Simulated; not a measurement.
# interstitial Na in Y: molecular dynamics, part 2 of 2

Aim: see whether the interstitial stays in its void or moves on. The start is relaxed first. Runs: 300 steps of 2 fs under a Langevin thermostat at 1200 K; 300 steps of 3 fs under a Langevin thermostat at 1680 K. The host cell (hcp) has 16 atoms; the extra atom is the last.

DFT PBE, plane waves, PAW, scalar-relativistic, no spin polarisation. Earlier steps stand in the parts before.

## (7) Frames from the trajectory

Extended XYZ, with forces in eV/Å:

```xyz
17
Lattice="-3.650 -6.322 0.000 5.475 -3.161 0.000 0.000 0.000 11.468" Properties=species:S:1:pos:R:3:forces:R:3 pbc="T T T" time_fs=100.0 T=808 dE=2.2137
Y    -0.158   -6.370   -0.330    0.889    0.144    0.684
Y    -0.135   -3.933    2.853   -0.302   -0.403    0.299
Y     0.058   -6.005    5.178    0.543    0.072   -0.140
Y     0.175   -4.926    8.148    0.335    0.829    0.117
Y    -1.564   -3.084    0.019   -0.294    0.492   -0.262
Y     3.495   -4.190    2.849    0.547    0.382    0.642
Y    -2.027   -2.904    5.877    0.575    0.680   -0.100
Y     3.509   -4.080    8.731   -0.073   -1.137    0.781
Y     1.714   -3.026    0.492    0.450   -0.480   -1.252
Y     1.730   -0.936    2.837    0.122    0.823   -0.199
Y     1.702   -2.666    5.612   -0.846   -1.241   -0.277
Y     1.284   -1.443    9.077   -0.248   -0.859   -0.914
Y     0.147    0.216   -0.178   -1.242   -0.120    1.471
Y     1.686   -7.157    2.687    0.185   -0.327   -0.213
Y     0.655    0.423    5.878   -0.849   -0.765   -0.289
Y     2.601   -7.590    8.855   -0.361    0.840   -0.257
Na    0.017   -8.090    7.404    0.569    1.069   -0.092
17
Lattice="-3.650 -6.322 0.000 5.475 -3.161 0.000 0.000 0.000 11.468" Properties=species:S:1:pos:R:3:forces:R:3 pbc="T T T" time_fs=200.0 T=1033 dE=2.5813
Y     0.166   -6.125   -0.146   -0.145   -0.070    0.091
Y    -0.198   -3.773    2.916   -0.093   -0.860   -0.084
Y     0.130   -5.994    5.074   -0.005    0.303    0.018
Y     0.559   -5.022    8.188   -0.951    1.051    0.216
Y    -1.618   -3.019   -0.030    0.019    0.028    0.170
Y     3.316   -4.412    2.709   -0.012    1.382    0.562
Y    -2.166   -2.712    6.021    1.312   -0.496   -0.526
Y     3.613   -4.169    8.871   -0.194    0.469    0.223
Y     1.769   -2.910    0.223    0.218   -0.537   -0.087
Y     1.605   -1.042    2.776    0.914    0.626   -0.028
Y     1.806   -2.934    5.843   -0.630   -0.292   -1.001
Y     1.059   -1.770    8.894    0.673    0.669   -0.369
Y     0.125    0.290    0.004   -0.525   -0.402    0.232
Y     1.656   -7.189    2.773    0.384   -0.758   -0.347
Y     0.756    0.104    5.700   -1.193    0.392    0.461
Y     2.659   -7.416    8.796    0.848   -0.876    0.381
Na    0.349   -7.827    7.308   -0.621   -0.628    0.090
17
Lattice="-3.650 -6.322 0.000 5.475 -3.161 0.000 0.000 0.000 11.468" Properties=species:S:1:pos:R:3:forces:R:3 pbc="T T T" time_fs=300.0 T=1020 dE=2.6737
Y     0.417   -6.315   -0.385   -0.265    0.483    0.585
Y    -0.121   -3.534    2.874   -0.218   -0.785    0.145
Y     0.106   -5.750    4.968   -0.282   -0.496    0.923
Y     0.527   -4.630    8.259   -0.061    0.408   -0.478
Y    -1.448   -3.212    0.112   -0.362    0.106   -0.020
Y     3.272   -4.167    3.282   -0.147    0.482   -0.950
Y    -2.009   -2.482    6.010    0.351   -1.087    0.807
Y     3.430   -4.140    9.199    0.593    0.104   -0.059
Y     1.850   -2.796    0.186    0.120   -0.903   -0.366
Y     1.690   -1.000    2.588    1.082    0.964    1.207
Y     1.906   -2.701    5.854   -0.186    0.184   -0.885
Y     1.173   -1.406    8.745   -0.221    0.279    0.722
Y    -0.073    0.153    0.403   -0.428   -0.557   -1.393
Y     1.610   -7.622    2.792    0.523    0.996    0.698
Y     0.226    0.286    5.992    0.182   -0.046   -1.028
Y     3.022   -7.518    8.812   -0.032   -0.038    0.379
Na    0.393   -7.592    7.955   -0.647   -0.092   -0.286
17
Lattice="-3.650 -6.322 0.000 5.475 -3.161 0.000 0.000 0.000 11.468" Properties=species:S:1:pos:R:3:forces:R:3 pbc="T T T" time_fs=400.0 T=1275 dE=1.9260
Y     0.160   -6.266   -0.330   -0.017   -0.179    0.055
Y    -0.238   -3.779    2.944    0.066    0.440   -0.147
Y     0.233   -5.580    5.355   -0.705   -0.949    0.209
Y     0.307   -4.145    8.205    0.218   -0.222    0.289
Y    -1.685   -3.350    0.177   -0.236   -0.083    0.201
Y     3.091   -4.194    2.994    0.963   -0.308    0.115
Y    -1.980   -2.495    6.176    0.094   -0.567   -0.086
Y     3.247   -4.351    9.367    0.762    0.118   -0.933
Y     1.681   -3.123    0.271   -0.103    0.261   -0.522
Y     1.985   -0.790    2.643    0.102    0.161    0.439
Y     2.176   -2.604    5.520   -0.795    0.266    0.236
Y     1.214   -1.209    8.693   -0.660   -0.278    0.782
Y    -0.173   -0.112    0.293   -0.211    0.391   -0.184
Y     1.785   -7.438    2.889   -0.363    0.152    0.369
Y     0.005    0.160    5.958    0.924    0.123   -1.094
Y     2.888   -7.695    8.834   -0.251    0.367    0.329
Na    0.191   -7.755    8.039    0.214    0.308   -0.059
17
Lattice="-3.650 -6.322 0.000 5.475 -3.161 0.000 0.000 0.000 11.468" Properties=species:S:1:pos:R:3:forces:R:3 pbc="T T T" time_fs=500.0 T=1178 dE=2.3339
Y     0.051   -6.301   -0.235   -0.084   -0.186   -0.310
Y    -0.281   -4.149    2.743    0.643    0.431    0.086
Y    -0.038   -5.605    5.410    0.133   -0.270    0.365
Y     0.452   -4.375    8.355   -0.052    0.025   -0.350
Y    -1.989   -3.162    0.316    0.023   -0.064    0.185
Y     3.648   -4.395    3.091    0.154    0.996   -0.801
Y    -2.039   -2.557    5.889    0.276   -0.251    0.993
Y     3.464   -4.592    9.222    0.735    0.819   -0.243
Y     1.368   -3.161    0.181    0.993    0.003   -0.141
Y     2.034   -0.705    2.707   -0.623   -0.141   -0.555
Y     1.943   -2.337    5.075   -0.212   -1.380    1.327
Y     1.419   -1.360    8.863   -0.758   -0.041   -0.276
Y     0.136    0.032    0.214   -0.924    0.002    0.099
Y     1.695   -7.315    2.944   -0.193    0.259    0.172
Y     0.244    0.462    5.699   -0.043   -0.545   -0.112
Y     2.933   -7.799    8.941   -0.299    0.304   -0.196
Na    0.259   -7.873    7.858    0.231    0.039   -0.243
17
Lattice="-3.650 -6.322 0.000 5.475 -3.161 0.000 0.000 0.000 11.468" Properties=species:S:1:pos:R:3:forces:R:3 pbc="T T T" time_fs=600.0 T=797 dE=2.3084
Y    -0.165   -6.529   -0.225    0.629    0.922   -0.383
Y    -0.074   -4.218    2.542    0.450    0.488    1.246
Y    -0.155   -5.997    5.519    0.099    0.748   -0.174
Y     0.738   -4.654    8.445   -0.674   -0.005   -0.709
Y    -1.567   -3.136    0.257   -1.179    0.462   -0.246
Y     3.768   -3.859    2.969    0.264   -0.950   -0.912
Y    -2.113   -2.709    5.965    0.545   -0.272    0.057
Y     3.820   -4.553    9.044   -0.212    0.285    0.238
Y     1.639   -3.090   -0.117    0.670   -0.685    0.739
Y     1.848   -0.661    2.573   -0.505   -0.388    0.239
Y     2.081   -2.782    5.103   -1.149   -0.281    0.822
Y     1.292   -1.360    8.801    0.745   -0.323   -0.703
Y    -0.077    0.306    0.158   -0.146   -0.880    0.203
Y     1.581   -7.095    3.046    0.750    0.003   -0.180
Y     0.312    0.157    5.674   -0.125   -0.521   -0.296
Y     2.836   -7.887    9.006    0.021    1.242   -0.610
Na    0.244   -8.199    7.504   -0.182    0.154    0.668
```

Reading of run 1. Against a set 1200 K the second half averages 1027 K with a spread of 176 K (in equilibrium 17 atoms would scatter by about 238 K, over a far longer run). No atom gets farther than 0.89 Å from its start, with the drift of the whole removed, against a typical distance of 3.2 Å between sites at the start. The interstitial Na17 strays up to 0.84 Å from where this run began and ends 0.74 Å from it (the host's drift taken out), so it has kept its site.

## (8) Run 2

300 steps of 3 fs under a Langevin thermostat at 1680 K, starting from the last frame of an earlier run, with new velocities.

Input file input.yaml:

```yaml
accuracy: low
crystal:
  lattice:
    - [-3.65, -6.321985, 0.0]
    - [5.475, -3.160993, 0.0]
    - [0.0, 0.0, 11.4683]
  atoms:
    - { symbol: "Y", position: [0.78588091, 0.49372067, -0.01963404] }
    - { symbol: "Y", position: [0.50545858, 0.32342042, 0.22164904] }
    - { symbol: "Y", position: [0.72207032, 0.45299911, 0.48126714] }
    - { symbol: "Y", position: [0.501554, 0.46918797, 0.73642138] }
    - { symbol: "Y", position: [0.47930434, 0.03339199, 0.02243158] }
    - { symbol: "Y", position: [0.19972397, 0.82142134, 0.25888522] }
    - { symbol: "Y", position: [0.466143, -0.07516915, 0.52011472] }
    - { symbol: "Y", position: [0.2785739, 0.88338701, 0.78860217] }
    - { symbol: "Y", position: [0.25434646, 0.46891754, -0.01015902] }
    - { symbol: "Y", position: [-0.0481459, 0.30536468, 0.2243555] }
    - { symbol: "Y", position: [0.1875516, 0.50516965, 0.4449702] }
    - { symbol: "Y", position: [0.07284846, 0.28457406, 0.76739156] }
    - { symbol: "Y", position: [-0.03103883, -0.03478314, 0.01379534] }
    - { symbol: "Y", position: [0.73339651, 0.77777, 0.26559302] }
    - { symbol: "Y", position: [-0.03998816, 0.03025902, 0.49475665] }
    - { symbol: "Y", position: [0.74143852, 1.01230577, 0.7852983] }
    - { symbol: Na, position: [0.95598198, 0.6818675, 0.65433873] }
basis:
  ecutwfc: 420.0
kpoints:
  mp_grid: { grid: [2, 2, 1] }
hamiltonian:
  xc: pbe
scf:
  occupations: { method: fermi_dirac, width: 0.1 }
  lower_state_search: "off"
md:
  timestep: 3.0
  n_steps: 300
  ensemble: nvt_langevin
  temperature: 1680.0
  initial_velocities: maxwell_boltzmann
  seed: 547505
  friction: 0.05
```

Launch:

```console
dft run input.yaml --threads 2 --pin off --max-ram 5120MiB --backend cpu --events-out ev --progress --plain --runs-dir out
```

Standard output, shortened:

```text
Warning: md: disabling space-group detection — thermal motion breaks the input geometry's symmetry, so no spatial operation reduces the k-mesh or symmetrises the density; time reversal is kept, so that k and −k are solved as one point where they differ and the mesh holds both, and exact [...]
Warning: RAYON_NUM_THREADS=2 ignored (pool sized by the plan → 2); use --threads N
[...]
Pseudopotentials: kind: paw
Pseudopotential: Y, paw, valence charge 11, recommended cutoff 420 eV (normal), Y.paw
Pseudopotential: Na, paw, valence charge 9, recommended cutoff 420 eV (normal), Na.paw
[...]
md step    18: t =    54.00 fs  T =  1476.3 K  F+E_penalty+E_count = -63059.44445725 eV  E_kin = 3.244031 eV  (7 SCF iters)
[...]
md step    27: t =    81.00 fs  T =  1992.3 K  F+E_penalty+E_count = -63060.28143500 eV  E_kin = 4.377817 eV  (7 SCF iters)
[...]
md step    36: t =   108.00 fs  T =  1586.6 K  F+E_penalty+E_count = -63059.90615210 eV  E_kin = 3.486339 eV  (7 SCF iters)
md step    37: t =   111.00 fs  T =  1532.7 K  F+E_penalty+E_count = -63059.92087665 eV  E_kin = 3.367916 eV  (7 SCF iters)
md step    38: t =   114.00 fs  T =  1349.0 K  F+E_penalty+E_count = -63059.92750119 eV  E_kin = 2.964313 eV  (7 SCF iters)
```

## (9) More of the same log: dynamics from the last frame of the run before

The log, continued, shortened:

```text
md step    39: t =   117.00 fs  T =  1346.3 K  F+E_penalty+E_count = -63059.95159923 eV  E_kin = 2.958475 eV  (7 SCF iters)
[...]
md step    62: t =   186.00 fs  T =  1283.0 K  F+E_penalty+E_count = -63059.78475636 eV  E_kin = 2.819284 eV  (7 SCF iters)
[...]
md step    85: t =   255.00 fs  T =  1620.9 K  F+E_penalty+E_count = -63060.50898528 eV  E_kin = 3.561799 eV  (7 SCF iters)
[...]
  atom   3  Y     -0.39385897     0.35690733    -0.56819044
  atom   4  Y     -0.73053417    -0.70120191     1.81895252
  atom   5  Y     -0.29185185     0.25754530    -0.39689752
  atom   6  Y      1.07184994     0.74383235    -0.27903922
  atom   7  Y     -0.18840388     0.47396307     0.46319131
  atom   8  Y     -0.79074170    -0.46211946    -0.17000801
[...]
--- MD trajectory: 300 steps, t = 0.0 → 900.0 fs ---
  final state: T = 1428.3 K   F+E_penalty+E_count = -63058.87101060 eV   E_kin = 3.138624 eV
```

It took 24 min on 2 threads of Intel Xeon Platinum 8488C (Sapphire Rapids), shared host; peak memory 1.1 GiB.

## (10) Frames and traces

The trajectory, every 12 steps (energies from step 0); msd is the mean square displacement from the start, the centre of mass held:

| time (fs) | T (K) | potential energy change (meV/atom) | msd Na (Å²) | msd Y (Å²) |
| --- | --- | --- | --- | --- |
| 0.0 | 1581 | 0.0 | 0.000 | 0.000 |
| 36.0 | 1301 | 57.5 | 0.285 | 0.038 |
| 72.0 | 2173 | 18.4 | 0.548 | 0.065 |
| 108.0 | 1587 | 20.0 | 0.217 | 0.114 |
| 144.0 | 1462 | 26.4 | 0.380 | 0.147 |
| 180.0 | 1719 | 21.7 | 0.838 | 0.174 |
| 216.0 | 1726 | -0.9 | 0.985 | 0.173 |
| 252.0 | 2028 | -16.0 | 0.921 | 0.186 |
| 288.0 | 1366 | 18.7 | 1.009 | 0.231 |
| 324.0 | 2016 | 13.2 | 1.179 | 0.242 |
| 360.0 | 1469 | 13.5 | 0.756 | 0.242 |
| 396.0 | 1572 | 29.3 | 0.942 | 0.258 |
| 432.0 | 2204 | 81.5 | 1.388 | 0.319 |
| 468.0 | 1755 | 67.2 | 1.342 | 0.337 |
| 504.0 | 2065 | 4.6 | 2.035 | 0.308 |
| 540.0 | 2326 | 35.5 | 2.174 | 0.311 |
| 576.0 | 1628 | 128.7 | 2.949 | 0.399 |
| 612.0 | 2230 | 61.6 | 1.779 | 0.451 |
| 648.0 | 1196 | 79.0 | 0.477 | 0.466 |
| 684.0 | 1247 | 106.5 | 0.485 | 0.479 |
| 720.0 | 1435 | 97.0 | 0.662 | 0.480 |
| 756.0 | 1339 | 62.6 | 0.646 | 0.488 |
| 792.0 | 1609 | 68.6 | 0.532 | 0.499 |
| 828.0 | 1701 | 65.8 | 1.393 | 0.519 |
| 864.0 | 2101 | 89.6 | 1.103 | 0.580 |
| 900.0 | 1428 | 80.9 | 0.592 | 0.577 |

time (fs), T (K) and a bar:
```
      0.0       1581 #########
     39.0       1557 ########
     78.0       1920 ###############
    117.0       1346 ####
    156.0       1667 ##########
    195.0       1641 ##########
    234.0       1707 ###########
    273.0       1702 ###########
    312.0       1171 #
    351.0       1181 ##
    390.0       1515 #######
    429.0       1807 #############
    471.0       1827 #############
    510.0       1718 ###########
    549.0       2790 ##############################
    588.0       1691 ###########
    627.0       1893 ##############
    666.0       1567 ########
    705.0       1531 ########
    744.0       1554 ########
    783.0       1094 
    822.0       1724 ###########
    861.0       1688 ###########
    900.0       1428 ######
```

Pair distribution over the second half of the run:

```
r (Å)  g Y–Y  g Y–Na
 0.68   0.00    0.00
 0.84   0.00    0.00
 1.00   0.00    0.00
 1.16   0.00    0.00
 1.32   0.00    0.00
 1.48   0.00    0.00
 1.64   0.00    0.00
 1.80   0.00    0.00
 1.96   0.00    0.00
 2.12   0.00    0.00
 2.28   0.00    0.06
 2.44   0.00    0.30
 2.60   0.06    0.68
 2.76   0.18    1.53
 2.92   0.51    2.96
 3.08   1.45    2.30
```

## (11) Snapshots as a file

Extended XYZ, with forces in eV/Å:

```xyz
17
Lattice="-3.650 -6.322 0.000 5.475 -3.161 0.000 0.000 0.000 11.468" Properties=species:S:1:pos:R:3:forces:R:3 pbc="T T T" time_fs=150.0 T=1549 dE=0.6747
Y    -0.001   -6.348   -0.434    0.281    0.353    0.382
Y     0.121   -4.484    2.564   -0.024    0.482    0.603
Y    -0.046   -5.996    5.724   -0.516   -1.041   -0.958
Y     0.500   -4.495    8.045   -0.314    0.409    1.770
Y    -1.960   -3.219    0.554   -0.058   -0.680    0.104
Y     3.890   -3.888    2.726   -1.029   -1.070    1.908
Y    -2.031   -2.679    5.946    0.433   -0.172    0.187
Y     3.707   -4.740    9.588    0.372   -0.087   -2.296
Y     2.019   -3.189   -0.027   -1.565    0.011    0.192
Y     1.818   -1.113    2.511    0.298    0.642    0.790
Y     1.546   -3.020    5.333   -0.143    0.251   -1.230
Y     1.608   -1.270    8.749   -1.042    0.521    0.304
Y    -0.128   -0.038    0.318    1.216    0.700   -1.147
Y     1.647   -7.328    3.229    0.725    0.088   -0.252
Y     0.297    0.199    5.906    0.536   -0.615   -1.003
Y     2.330   -7.751    8.816    0.111    0.661    0.456
Na   -0.213   -8.813    7.372    0.719   -0.453    0.190
17
Lattice="-3.650 -6.322 0.000 5.475 -3.161 0.000 0.000 0.000 11.468" Properties=species:S:1:pos:R:3:forces:R:3 pbc="T T T" time_fs=300.0 T=1060 dE=0.3992
Y    -0.035   -6.330   -0.210    0.000   -0.292    0.704
Y    -0.111   -4.796    2.963   -0.096    1.225    0.112
Y     0.143   -6.355    6.231    0.540    0.021   -0.921
Y     0.787   -4.461    8.544   -1.251    0.927   -0.524
Y    -1.727   -3.361    0.351   -0.177   -0.085   -0.123
Y     3.485   -4.359    2.691    0.481    0.257    0.541
Y    -1.900   -2.727    5.891    0.244   -0.642   -0.197
Y     4.150   -4.765    8.954   -0.269   -0.975    1.581
Y     1.843   -3.333   -0.101    0.144    0.188    0.301
Y     1.644   -0.936    2.728    0.027   -0.643   -0.777
Y     1.607   -2.949    5.117   -0.356   -0.651    0.221
Y     1.499   -1.072    8.651    1.511    0.150    0.437
Y     0.076    0.036    0.029   -0.478   -0.036    0.639
Y     1.599   -7.518    3.276    0.047   -0.428   -0.286
Y     0.778   -0.035    5.885   -1.130    0.969   -0.728
Y     2.046   -7.325    8.997    0.537   -1.077   -0.718
Na   -0.193   -9.282    7.260    0.227    1.093   -0.261
17
Lattice="-3.650 -6.322 0.000 5.475 -3.161 0.000 0.000 0.000 11.468" Properties=species:S:1:pos:R:3:forces:R:3 pbc="T T T" time_fs=450.0 T=1688 dE=1.7370
Y     0.000   -6.028   -0.177   -0.554   -1.239    0.325
Y    -0.172   -4.411    2.660    0.922    0.950    0.578
Y     0.484   -6.541    5.943   -1.013    0.701   -0.293
Y     0.460   -4.489    8.598   -0.016   -0.698   -1.378
Y    -2.160   -3.396    0.021    0.072   -0.217    1.328
Y     3.440   -3.840    2.576    0.546   -0.639   -0.128
Y    -1.586   -2.605    5.827    0.749   -0.822   -0.243
Y     4.208   -5.145    9.131   -1.022   -0.227   -0.312
Y     1.753   -2.984   -0.485    0.649   -0.939    1.694
Y     1.722   -0.828    2.789    0.016   -0.892   -0.092
Y     1.999   -3.276    5.220   -0.973    0.751    0.418
Y     1.685   -1.247    8.693    0.205    2.005   -1.129
Y    -0.060   -0.316   -0.044   -0.071    0.905    0.757
Y     2.054   -7.306    3.261   -0.839    0.988   -1.262
Y     0.573    0.399    5.700    0.379   -1.121    0.243
Y     1.753   -7.875    8.843    1.846    1.525    0.739
Na   -0.053   -9.232    7.817   -0.896   -1.029   -1.245
17
Lattice="-3.650 -6.322 0.000 5.475 -3.161 0.000 0.000 0.000 11.468" Properties=species:S:1:pos:R:3:forces:R:3 pbc="T T T" time_fs=600.0 T=1484 dE=1.5839
Y    -0.379   -6.202   -0.437   -0.220    0.197    0.655
Y     0.046   -4.220    2.444   -0.287    0.714    0.129
Y     0.542   -6.763    5.541   -0.215   -0.273    0.368
Y     0.506   -4.559    8.229   -0.968   -0.156    0.201
Y    -2.731   -3.378    0.372    1.261    0.461   -1.797
Y     3.625   -3.846    3.042    0.900    0.578   -0.568
Y    -1.687   -2.565    5.591   -0.214   -0.973    0.818
Y     4.065   -5.074    9.027    0.546   -1.028    0.900
Y     1.787   -3.163   -0.141    0.132   -0.140   -0.438
Y     2.071   -0.721    2.766   -0.247   -0.695   -1.036
Y     1.308   -3.289    5.244    0.520    0.083   -0.548
Y     1.642   -0.872    8.633    0.369   -0.544   -0.294
Y    -0.280   -0.378   -0.065    0.220    0.454    0.837
Y     2.151   -6.770    2.884   -0.797   -1.274    1.742
Y     1.006   -0.046    5.581   -1.186    1.311    0.387
Y     2.051   -7.567    8.825   -0.738   -0.311   -0.595
Na   -0.590   -9.571    7.564    0.926    1.597   -0.760
17
Lattice="-3.650 -6.322 0.000 5.475 -3.161 0.000 0.000 0.000 11.468" Properties=species:S:1:pos:R:3:forces:R:3 pbc="T T T" time_fs=750.0 T=1654 dE=1.1054
Y    -0.421   -6.435    0.008    0.205    0.549   -0.040
Y     0.216   -4.083    2.646   -0.668   -0.209   -0.745
Y     0.285   -6.970    5.374    0.311    0.356    0.656
Y     0.312   -4.351    8.290   -0.694   -1.192   -0.066
Y    -2.390   -3.130    0.310    0.831   -0.436    0.329
Y     4.133   -3.862    2.852   -1.217   -0.223    1.159
Y    -1.657   -2.853    5.546    0.324    0.025    0.716
Y     3.951   -5.105    9.055   -0.334    1.152   -0.334
Y     1.583   -3.372   -0.342   -0.154    0.546    0.399
Y     2.005   -0.936    3.001   -0.222   -0.526   -0.831
Y     1.330   -4.053    5.363    0.804    1.095   -0.237
Y     1.374   -0.947    8.882    0.623    0.458   -0.427
Y    -0.421   -0.108    0.142    0.753    0.351   -0.563
Y     2.001   -7.074    2.983    0.397   -0.238   -0.369
Y     0.896    0.298    5.757   -0.536   -0.433    0.534
Y     1.915   -7.337    8.928   -0.546   -0.624   -0.403
Na   -0.357   -8.935    7.370    0.125   -0.649    0.223
17
Lattice="-3.650 -6.322 0.000 5.475 -3.161 0.000 0.000 0.000 11.468" Properties=species:S:1:pos:R:3:forces:R:3 pbc="T T T" time_fs=900.0 T=1428 dE=1.3750
Y    -0.332   -6.361   -0.364    0.573   -0.021    0.883
Y     0.074   -4.232    2.517   -1.046   -0.027   -0.134
Y     0.162   -7.148    5.318   -0.394    0.357   -0.568
Y     0.218   -4.363    7.932   -0.731   -0.701    1.819
Y    -1.904   -3.478    0.021   -0.292    0.258   -0.397
Y     3.398   -3.981    2.939    1.072    0.744   -0.279
Y    -1.601   -2.789    5.478   -0.188    0.474    0.463
Y     4.056   -4.855    8.880   -0.791   -0.462   -0.170
Y     1.494   -3.354   -0.272    0.752    0.271   -0.621
Y     1.712   -1.002    2.736   -0.278   -0.168   -0.319
Y     1.193   -4.207    5.380    1.206    0.749   -0.982
Y     1.399   -0.523    8.845    0.795   -0.490   -0.775
Y    -0.358   -0.278    0.125    0.021    0.744    0.333
Y     1.987   -6.980    2.566   -0.524   -1.007    0.714
Y     0.792    0.566    5.656    0.225   -1.158    0.178
Y     1.701   -7.362    8.661    0.561    0.886    0.221
Na   -0.387   -8.892    7.551   -0.961   -0.448   -0.365
```

On run 2: Against a set 1680 K the second half averages 1653 K with a spread of 318 K (in equilibrium 17 atoms would scatter by about 333 K, over a far longer run). The atom that moves most swings out by 1.72 Å (the median distance to the nearest neighbour, bonds to H left out, is 2.98 Å), and none ends a neighbour distance from its start. The interstitial Na17 strays up to 1.75 Å from where this run began and ends 0.78 Å from it (the host's drift taken out).

## (12) Results

This closing draws on all 2 parts.

```
                                    quantity                                     value
                     relaxation of the start                  12 moves, 5.414 eV lower
                               run 1: length                         300 steps of 2 fs
     run 1: temperature, first and last step                            1129 and 797 K
             run 1: temperature, second half           mean 1027 K, from 587 to 1371 K
        run 1: potential energy, second half  +129 meV/atom from this run's first step
run 1: mean square displacement, second half                      Na 0.460, Y 0.218 Å²
                               run 2: length                         300 steps of 3 fs
     run 2: temperature, first and last step                           1581 and 1428 K
             run 2: temperature, second half           mean 1653 K, from 988 to 2790 K
        run 2: potential energy, second half   +74 meV/atom from this run's first step
run 2: mean square displacement, second half                        Na 1.3, Y 0.450 Å²
```

In words: Mean temperatures of the second halves: 1027 K, 1653 K. In the last run: the interstitial Na17 strays up to 1.75 Å from where this run began and ends 0.78 Å from it (the host's drift taken out). A run of 900 fs with 17 atoms shows the motion but fixes no equilibrium value. The settings are cheap ones for dynamics (low accuracy level or one k-point).
